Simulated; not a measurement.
CGe (charge +1), a test of scalar relativity

Computed with the program's Python interface.

Interactive session:
```pycon
>>> import dft
>>> import numpy as np
>>> FUNCTIONAL = "PBE"
>>> DISPERSION = "d3bj"
>>> NET_CHARGE = 1
>>> geometry = (
...     dft.Crystal.molecule()
...     .atom("Ge", (0.0, 0.0, 0.0))
...     .atom("C", (0.0, 0.0, 1.97))
... )
>>> job = (
...     geometry.calculation()
...     .functional(FUNCTIONAL, dispersion=DISPERSION)
...     .charge(NET_CHARGE)
...     .spin("collinear", total=3)
...     .forces()
... )
>>> sets = {"none": "cc-pVTZ", "scalar": "cc-pVTZ-DK"}
>>> found = {kind: job.basis(gaussian=basis).pseudopotentials(relativity=kind).run().report for kind, basis in sets.items()}
>>> for kind, each in found.items():
...     dipole = 4.803205 * np.linalg.norm(each["charge_distribution"]["dipole_moment_e_ang"])
...     print(f"{kind:7s} E = {each['free_energy_ev']:.4f} eV  dipole {dipole:.3f} D  largest force component {np.abs(each['forces_ev_ang']).max():.4f} eV/A")
...
none    E = -57532.4996 eV  dipole 0.306 D  largest force component 0.4497 eV/A
scalar  E = -58126.2997 eV  dipole 0.344 D  largest force component 0.4698 eV/A
>>> print(f"relativity lowers the total energy by {found['none']['free_energy_ev'] - found['scalar']['free_energy_ev']:.3f} eV")
relativity lowers the total energy by 593.800 eV
```

Total energies depend on the basis set; only differences at equal settings carry meaning. The geometry is a force-field or estimated start, not a minimum of this method. The basis set changes with the Hamiltonian (a set recontracted for scalar relativity), and most of the change in the total lies in the cores. The run takes the species as open-shell (spin multiplicity 4), which needn't be its ground state. An ion's dipole depends on the origin; the program takes it about the centre of nuclear charge. The spin state was assumed, and another may lie lower. Finished in 3.4 s on 1 thread of Arm Neoverse V2 (shared host), peak memory 0.19 GiB.
